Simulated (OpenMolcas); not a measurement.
**Gd²⁺ among point charges: CASSCF levels and susceptibility**

How does a field of 8 point charges split the states of Gd²⁺, and what χT follows?

Program: OpenMolcas 26.06. Level of theory: state-averaged CASSCF, spin-orbit coupling by RASSI with atomic mean-field integrals. These are calculated values, not measurements, unless marked.

**1. The system**

- Species: Gd²⁺ (gadolinium, Z = 64, 62 electrons)
- Basis: ANO-RCC-VTZP [8s7p5d3f2g1h], 104 functions
- Scalar Hamiltonian: DKH2, point nucleus
- Inactive shells: 1s 2s 2p 3s 3p 3d 4s 4p 4d 5s 5p
- Active space: 8 electrons in 7 orbitals (4f)
- Some configurations of this space: 4f⁸
- Orbitals: optimised for the highest spin of each parity, averaged over all roots

The outer shells:

4f8
```
4f [↑↓][↑ ][↑ ][↑ ][↑ ][↑ ][↑ ]
```

The ion sits among 8 point charges of -1 e arranged as a square antiprism (D4d), 2.46 Å from the ion.

Each step is its own input file, run in one work folder so that later steps find the files of earlier ones. Labels, J, g values, rates, χT and fits are worked out afterwards by a script from the matrices that RASSI stores.

**2. GATEWAY and SEWARD: basis and integrals**

Input file a.inp:

```
&GATEWAY
Coord
1

Gd 0.0 0.0 0.0
Basis=ANO-RCC-VTZP
Group=NoSym
NoMove
AngMom=0.0 0.0 0.0
AMFI
XField
8 Angstrom 0
1.912538 0.792199 1.328991 -1.000000
-0.792199 1.912538 1.328991 -1.000000
-1.912538 -0.792199 1.328991 -1.000000
0.792199 -1.912538 1.328991 -1.000000
1.912538 -0.792199 -1.328991 -1.000000
0.792199 1.912538 -1.328991 -1.000000
-1.912538 0.792199 -1.328991 -1.000000
-0.792199 -1.912538 -1.328991 -1.000000
&SEWARD
```

Run with:

```bash
$ OMP_NUM_THREADS=1 MOLCAS_MEM=2252 MOLCAS_PROJECT=a pymolcas a.inp > a.log
```

Output:

```text
Basis set label: GD.ANO-RCC...8S7P5D3F2G1H.

      Electronic valence basis set:
      ------------------
      Associated Effective Charge  64.000000 au
      Associated Actual Charge     64.000000 au
      Nuclear Model: Point charge

      Shell  nPrim  nBasis  Cartesian Spherical Contaminant
         s      25       8        X
         p      22       7        X
         d      15       5                 X
         f      11       3                 X
         g       4       2                 X
         h       2       1                 X
                  Relativistic Douglas-Kroll-Hess integrals:
                    - DKH order of Hamiltonian: 2
                    - DKH order of Properties : 0
                  Atomic mean-field integrals
```

**3. Reference wave functions, septets, 7 roots**

Input file a.inp:

```
&RASSCF
FileOrb=start.orb
Symmetry=1
Spin=7
nActEl=8 0 0
Inactive=27
Ras2=7
CIRoot=7 7 1
SDav=7
CIMx=300
Iter=120 100
PrWF=0.3
OrbListing=Nothing
MaxOrb=0
>>> COPY $Project.JobIph JOB001
```

Run with:

```bash
$ OMP_NUM_THREADS=1 MOLCAS_MEM=2252 MOLCAS_PROJECT=a pymolcas a.inp > a.log
```

start.orb holds the contracted functions of the basis, ordered by shell, or the orbitals of the step before.

Output, shortened:

```text
[...]
      Number of active orbitals                  7
[...]
      Spin quantum number                      3.0
[...]
      Active orbitals                            7
[...]
      Number of CSFs                             7
      Number of root(s) required                 7
[...]
      Convergence after 15 iterations
[...]
      Natural orbitals and occupation numbers for root  1
      sym 1:   1.000000   1.000000   2.000000   1.000000   1.000000   1.000000   1.000000
      Natural orbitals and occupation numbers for root  2
      sym 1:   1.000000   1.000000   2.000000   1.000000   1.000000   1.000000   1.000000
      Natural orbitals and occupation numbers for root  3
      sym 1:   1.000000   1.000000   1.000000   1.000000   2.000000   1.000000   1.000000
::    RASSCF root number  1 Total energy: -11264.38943172
::    RASSCF root number  2 Total energy: -11264.38861564
::    RASSCF root number  3 Total energy: -11264.38861564
::    RASSCF root number  4 Total energy: -11264.38614419
::    RASSCF root number  5 Total energy: -11264.38614419
::    RASSCF root number  6 Total energy: -11264.38612516
::    RASSCF root number  7 Total energy: -11264.38612516
```

**4. Reference wave functions, quintets, 140 roots**

Input file a.inp:

```
&RASSCF
FileOrb=start.orb
Symmetry=1
Spin=5
nActEl=8 0 0
Inactive=27
Ras2=7
CIRoot=140 140 1
SDav=140
CIMx=300
Iter=120 100
PrWF=0.3
OrbListing=Nothing
MaxOrb=0
CIOnly
>>> COPY $Project.JobIph JOB002
```

Output, shortened:

```text
[...]
      Number of active orbitals                  7
[...]
      Spin quantum number                      2.0
[...]
      Active orbitals                            7
[...]
      Number of CSFs                           140
      Number of root(s) required               140
[...]
      Natural orbitals and occupation numbers for root  1
      sym 1:   1.047178   1.172912   1.203679   1.047178   1.178071   1.172912   1.178071
      Natural orbitals and occupation numbers for root  2
      sym 1:   1.106038   1.075194   1.244308   1.209901   1.180993   1.089982   1.093584
      Natural orbitals and occupation numbers for root  3
      sym 1:   1.075194   1.106038   1.209901   1.093584   1.244308   1.089982   1.180993
::    RASSCF root number  1 Total energy: -11264.28286624
::    RASSCF root number  2 Total energy: -11264.28261627
::    RASSCF root number  3 Total energy: -11264.28261627
[...]
::    RASSCF root number 27 Total energy: -11264.26152252
::    RASSCF root number 28 Total energy: -11264.26102271
::    RASSCF root number 29 Total energy: -11264.26102271
::    RASSCF root number 30 Total energy: -11264.26094929
```

CIOnly: the orbitals of an earlier block are kept, and only the CI is solved.

**5. CASSCF: triplets, 162 roots**

Input file a.inp:

```
&RASSCF
FileOrb=start.orb
Symmetry=1
Spin=3
nActEl=8 0 0
Inactive=27
Ras2=7
CIRoot=162 162 1
SDav=588
CIMx=300
Iter=120 100
PrWF=0.3
OrbListing=Nothing
MaxOrb=0
CIOnly
>>> COPY $Project.JobIph JOB003
```

Output, shortened:

```text
[...]
      Number of active orbitals                  7
[...]
      Spin quantum number                      1.0
[...]
      Active orbitals                            7
[...]
      Number of CSFs                           588
      Number of root(s) required               162
[...]
      Natural orbitals and occupation numbers for root  1
      sym 1:   1.127302   1.127302   1.161543   1.158974   1.161543   1.131667   1.131668
      Natural orbitals and occupation numbers for root  2
      sym 1:   1.142360   1.129386   1.153992   1.134572   1.167977   1.129622   1.142091
      Natural orbitals and occupation numbers for root  3
      sym 1:   1.142091   1.129386   1.153992   1.142360   1.167977   1.129622   1.134572
::    RASSCF root number  1 Total energy: -11264.19361179
::    RASSCF root number  2 Total energy: -11264.19347327
::    RASSCF root number  3 Total energy: -11264.19347327
[...]
::    RASSCF root number 27 Total energy: -11264.18415703
::    RASSCF root number 28 Total energy: -11264.18415703
::    RASSCF root number 29 Total energy: -11264.18412837
::    RASSCF root number 30 Total energy: -11264.18412837
```

CIOnly: the orbitals of an earlier block are kept, and only the CI is solved.

**6. State interaction with spin-orbit coupling**

Input file a.inp:

```
&RASSI
NrOfJobIphs=3 7 77 26
1 2 3 4 5 6 7
1 2 3 4 5 6 7 8 9 10 11 12 13 14 15 16 17 18 19 20 21 22 23 24 25 26 27
28 29 30 31 32 33 34 35 36 37 38 39 40 41 42 43 44 45 46 47 48 49 50 51
52 53 54 55 56 57 58 59 60 61 62 63 64 65 66 67 68 69 70 71 72 73 74 75
76 77
1 2 3 4 5 6 7 8 9 10 11 12 13 14 15 16 17 18 19 20 21 22 23 24 25 26
IphNames
JOB001
JOB002
JOB003
EJob
SpinOrbit
DIPRint=1.0
SOCoupling=1000.0
Subsets=2
Property=9
'ANGMOM' 1 'ANGMOM' 2 'ANGMOM' 3 'MLTPL  1' 1 'MLTPL  1' 2 'MLTPL  1' 3
'AMFI' 1 'AMFI' 2 'AMFI' 3
SOProperty=3
'ANGMOM' 1 'ANGMOM' 2 'ANGMOM' 3
```

Output, shortened:

```text
SPIN-FREE ENERGIES:
  (Shifted by EMIN (a.u.) =     -11264.3894317183)
 SF State       Relative EMIN(au)   Rel lowest level(eV)    D:o, cm**(-1)      L_eff
     1             0.0000000000        0.0000000000              0.0000         3.0
     2             0.0008160778        0.0222066069            179.1084         3.0
     3             0.0008160778        0.0222066069            179.1084         3.0
     4             0.0032875272        0.0894581731            721.5288         3.0
     5             0.0032875272        0.0894581731            721.5288         3.0
     6             0.0033065558        0.0899759662            725.7051         3.0
     7             0.0033065567        0.0899759910            725.7053         3.0
     8             0.1065654755        2.8997943140          23388.4184         2.0
     9             0.1068154437        2.9065962966          23443.2801         2.0
    10             0.1068154437        2.9065962966          23443.2801         2.0
[...]
Eigenvalues of complex Hamiltonian:
   -----------------------------------
  (Shifted by EMIN (a.u.) =     -11264.3894317183)
 SO State       Relative EMIN(au)   Rel lowest level(eV)    D:o, cm**(-1)     J-value
     1            -0.0128228508        0.0000000000              0.0000         6.0
     2            -0.0126956105        0.0034623861             27.9260         5.9
     3            -0.0126956105        0.0034623861             27.9260         5.9
     4            -0.0123124541        0.0138886017            112.0191         5.7
     5            -0.0123124540        0.0138886070            112.0192         5.7
     6            -0.0116779915        0.0311532097            251.2676         5.2
     7            -0.0116779915        0.0311532097            251.2676         5.2
     8            -0.0108547627        0.0535544056            431.9454         4.6
     9            -0.0108547621        0.0535544227            431.9455         4.6
    10            -0.0101491250        0.0727557865            586.8150         2.0
    11            -0.0101491250        0.0727557865            586.8150         2.0
[...]
```

Time for these steps: 97 s (1 thread of Arm Neoverse V1, shared host).

States without spin-orbit coupling:

```tsv
state	degeneracy	E (cm-1)	free-ion L (%)
septet	1	0	F (100)
septet	2	179	F (100)
septet	2	722	F (100)
septet	2	726	F (100)
quintet	1	23388	D (100)
quintet	2	23443	D (100)
quintet	2	23632	D (100)
quintet	2	26738	L (100)
quintet	2	26739	L (100)
quintet	1	26793	L (100)
quintet	1	26794	L (100)
quintet	2	26849	L (100)
quintet	2	26864	L (100)
quintet	2	26927	L (100)
quintet	2	26967	L (99)
quintet	1	26981	L (99)
quintet	2	27162	L (100)
quintet	1	27919	G (99)
quintet	2	27963	G (99)
quintet	2	28073	G (100)
quintet	2	28183	G (100)
quintet	1	28199	G (100)
quintet	1	28200	G (100)
quintet	1	32277	H (100)
```

With spin-orbit coupling:

```json
{"E (cm-1)": "0.0", "Degeneracy": "1", "2S+1": "7", "J": "5.99", "abs mJ (%)": "0 (100)", "g": ""}
{"E (cm-1)": "27.9", "Degeneracy": "2", "2S+1": "7", "J": "5.99", "abs mJ (%)": "1 (100)", "g": "0.00 0.00 3.24"}
{"E (cm-1)": "112.0", "Degeneracy": "2", "2S+1": "7", "J": "5.98", "abs mJ (%)": "2 (100)", "g": "0.00 0.00 6.43"}
{"E (cm-1)": "251.3", "Degeneracy": "2", "2S+1": "7", "J": "5.97", "abs mJ (%)": "3 (100)", "g": "0.00 0.00 9.50"}
{"E (cm-1)": "431.9", "Degeneracy": "2", "2S+1": "7", "J": "5.98", "abs mJ (%)": "4 (100)", "g": "0.00 0.00 12.34"}
{"E (cm-1)": "586.8", "Degeneracy": "2", "2S+1": "7", "J": "6.00", "abs mJ (%)": "6 (100)", "g": "0.00 0.00 17.96"}
{"E (cm-1)": "587.1", "Degeneracy": "2", "2S+1": "7", "J": "6.00", "abs mJ (%)": "5 (100)", "g": "0.00 0.00 14.97"}
{"E (cm-1)": "1844", "Degeneracy": "1", "2S+1": "7", "J": "4.98", "abs mJ (%)": "0 (100)", "g": ""}
{"E (cm-1)": "1848", "Degeneracy": "2", "2S+1": "7", "J": "4.98", "abs mJ (%)": "1 (100)", "g": "0.00 0.00 3.22"}
{"E (cm-1)": "1858", "Degeneracy": "2", "2S+1": "7", "J": "4.98", "abs mJ (%)": "2 (100)", "g": "0.00 0.00 6.32"}
{"E (cm-1)": "1873", "Degeneracy": "2", "2S+1": "7", "J": "4.99", "abs mJ (%)": "3 (100)", "g": "0.00 0.00 9.21"}
{"E (cm-1)": "1922", "Degeneracy": "2", "2S+1": "7", "J": "5.00", "abs mJ (%)": "4 (100)", "g": "0.00 0.00 12.03"}
{"E (cm-1)": "2197", "Degeneracy": "2", "2S+1": "7", "J": "5.00", "abs mJ (%)": "5 (100)", "g": "0.00 0.00 14.97"}
{"E (cm-1)": "2951", "Degeneracy": "2", "2S+1": "7", "J": "3.98", "abs mJ (%)": "3 (100)", "g": "0.00 0.00 9.23"}
{"E (cm-1)": "3004", "Degeneracy": "2", "2S+1": "7", "J": "4.02", "abs mJ (%)": "2 (100)", "g": "0.00 0.00 5.95"}
{"E (cm-1)": "3093", "Degeneracy": "2", "2S+1": "7", "J": "3.98", "abs mJ (%)": "1 (100)", "g": "0.00 0.00 2.88"}
{"E (cm-1)": "3132", "Degeneracy": "1", "2S+1": "7", "J": "3.96", "abs mJ (%)": "0 (100)", "g": ""}
{"E (cm-1)": "3221", "Degeneracy": "2", "2S+1": "7", "J": "4.03", "abs mJ (%)": "4 (100)", "g": "0.00 0.00 11.57"}
{"E (cm-1)": "3851", "Degeneracy": "2", "2S+1": "7", "J": "2.91", "abs mJ (%)": "2 (100)", "g": "0.00 0.00 6.97"}
{"E (cm-1)": "3983", "Degeneracy": "2", "2S+1": "7", "J": "2.95", "abs mJ (%)": "1 (100)", "g": "0.00 0.00 2.33"}
{"E (cm-1)": "4008", "Degeneracy": "2", "2S+1": "7", "J": "3.09", "abs mJ (%)": "3 (100)", "g": "0.00 0.00 8.00"}
{"E (cm-1)": "4075", "Degeneracy": "1", "2S+1": "7", "J": "3.03", "abs mJ (%)": "0 (100)", "g": ""}
{"E (cm-1)": "4595", "Degeneracy": "1", "2S+1": "7", "J": "1.96", "abs mJ (%)": "0 (100)", "g": ""}
{"E (cm-1)": "4615", "Degeneracy": "2", "2S+1": "7", "J": "2.17", "abs mJ (%)": "2 (100)", "g": "0.00 0.00 4.28"}
```

The table of states holds 24 of 64 computed; the rest, higher up, is left out. Principal g values are given for doublets only; a zero marks a field direction without first-order Zeeman splitting.

Powder χT (cm³ K/mol): 1.18 at 2 K, 2.95 at 5 K, 5.63 at 10 K, 8.51 at 20 K, 10.44 at 50 K, 11.15 at 100 K, 11.40 at 150 K, 11.52 at 200 K, 11.60 at 250 K, 11.65 at 300 K.

Stevens parameters of the J = 6 multiplet, 587 cm⁻¹ wide (cm⁻¹): B20 = 5.825e+00, B40 = -1.600e-02, B60 = -5.982e-05.

**7. Summary of results**

| quantity | value |
| --- | --- |
| method | CASSCF |
| spin-free ground state | septet, 1-fold in its orbital part |
| first state of the same spin within the active space | septet at 179 cm⁻¹ |
| lowest level | 1-fold |
| next level | 27.9 cm⁻¹ |
| χT at 300 K | 11.65 cm³ K/mol |
| effective moment at 300 K | 9.65 μB |

**Reading.** The spin-free ground state (septet) comes to 100 % from free-ion F terms and keeps the highest spin of the shell. The quintets, triplets rest on orbitals optimised for another spin in at least one step, which raises them against the optimised states. Not all states of the active space went into the spin-orbit step. The free ion's ground configuration, as NIST lists it, lies outside this active space, so the lowest level here need not be the ground level. High states of lower spin are left out of the spin-orbit mixing, and CASSCF puts spin-flip levels too high. Point charges carry no covalency, so the field is a model and not that of real ligands.
